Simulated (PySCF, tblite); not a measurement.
**C₅H₃ClOP₂: geometry, infrared bands and NMR shifts**

Aim: predict the infrared bands and NMR shifts of C₅H₃ClOP₂ (`O=Cc1cc(Cl)pcp1`).

The runs use tblite 0.8.0 and PySCF 2.14.0, with density-fitted response routines of our own; the level of theory stands in each step. All values are computed, except where a source is named. Atoms are numbered from 0 throughout.

## Step 1: The molecule as given

12 atoms, charge 0, multiplicity 1; geometry from: force field or distance geometry start.

Bonds of the start (Å): O0–C1 1.27, C1–C2 1.44, C2–C3 1.39, C3–C4 1.37, C4–Cl5 1.75, C4–P6 1.73, P6–C7 1.73, C7–P8 1.74, P8–C2 1.74, C1–H9 1.08, C3–H10 1.08, C7–H11 1.09.

## Step 2: Geometry optimisation with GFN2-xTB

The job: settings as JSON, then the geometry in Å.

```
{"job": {"kind": "relax", "xc": "GFN2-xTB", "basis": "xTB"}, "charge": 0, "multiplicity": 1}
O      2.965300     0.218000     0.400800
C      2.165700    -0.649600    -0.072600
C      0.761600    -0.315500    -0.056800
C      0.314700     0.910100     0.417700
C     -1.007100     1.284400     0.464500
Cl    -1.427200     2.861600     1.101200
P     -2.348000     0.347800    -0.098000
C     -1.998900    -1.219000    -0.741000
P     -0.286900    -1.541500    -0.704100
H      2.558000    -1.587800    -0.426100
H      1.049500     1.601700     0.807800
H     -2.745600    -1.910900    -1.119400
```

Started as:

```console
$ OMP_NUM_THREADS=1 python probes_run.py task.json out
```

This one command runs all jobs of the session in turn.

**Question.** This job is followed by: GFN2-xTB harmonic vibrations, gas phase; GIAO PBE0/pcSseg-1 NMR shielding, non-relativistic, gas phase. Predict these results of the whole session: strongest single infrared mode (GFN2-xTB); zero-point energy (GFN2-xTB); ¹³C shifts against TMS (PBE0/pcSseg-1); ¹H shifts against TMS (PBE0/pcSseg-1); ¹⁷O shifts against H2O (PBE0/pcSseg-1); ³⁵Cl shifts against HCl (PBE0/pcSseg-1); ³¹P shifts against H3PO4 (PBE0/pcSseg-1); surface potential, least and greatest.

As calculated:

```
                                 quantity                                  value
strongest single infrared mode (GFN2-xTB)                  1734 cm⁻¹, 473 km/mol
             zero-point energy (GFN2-xTB)                          40.7 kcal/mol
   ¹³C shifts against TMS (PBE0/pcSseg-1)  196.7, 196.1, 184.4, 174.0, 140.0 ppm
    ¹H shifts against TMS (PBE0/pcSseg-1)                 11.07, 10.52, 9.32 ppm
   ¹⁷O shifts against H2O (PBE0/pcSseg-1)                              661.0 ppm
  ³⁵Cl shifts against HCl (PBE0/pcSseg-1)                                325 ppm
 ³¹P shifts against H3PO4 (PBE0/pcSseg-1)                       289.3, 283.2 ppm
    surface potential, least and greatest                     -1.42 V and 1.36 V
```

Over 20 steps the energy fell by 1.110 eV; of the close pairs, O0–C1 changed most, 1.271 to 1.204 Å. No mode is imaginary among the 30: a minimum at this level. The strongest single mode, at 1734 cm⁻¹, moves mainly C1 and O0. GFN2-xTB is a fitted tight-binding method: band positions and strengths are rough. Its intensities can rank the bands wrongly. At PBE0/pcSseg-1: The widest tensor belongs to O0: span 1361 ppm, with a paramagnetic part of -726 ppm. NICS(1)zz of -22 ppm above the planar ring from C2 marks a diatropic (aromatic) ring current. At PBE0/pcSseg-1, counted by nearest atom on the grid, the HOMO lies on Cl5 22 %; P8 21 %, the LUMO on P6 30 %; P8 15 %.

Wall times with 12 atoms in the input: PBE0/pcSseg-1 NMR shielding in PySCF, 38 s, on one thread of Arm Neoverse V1. The hosts were shared with other jobs.
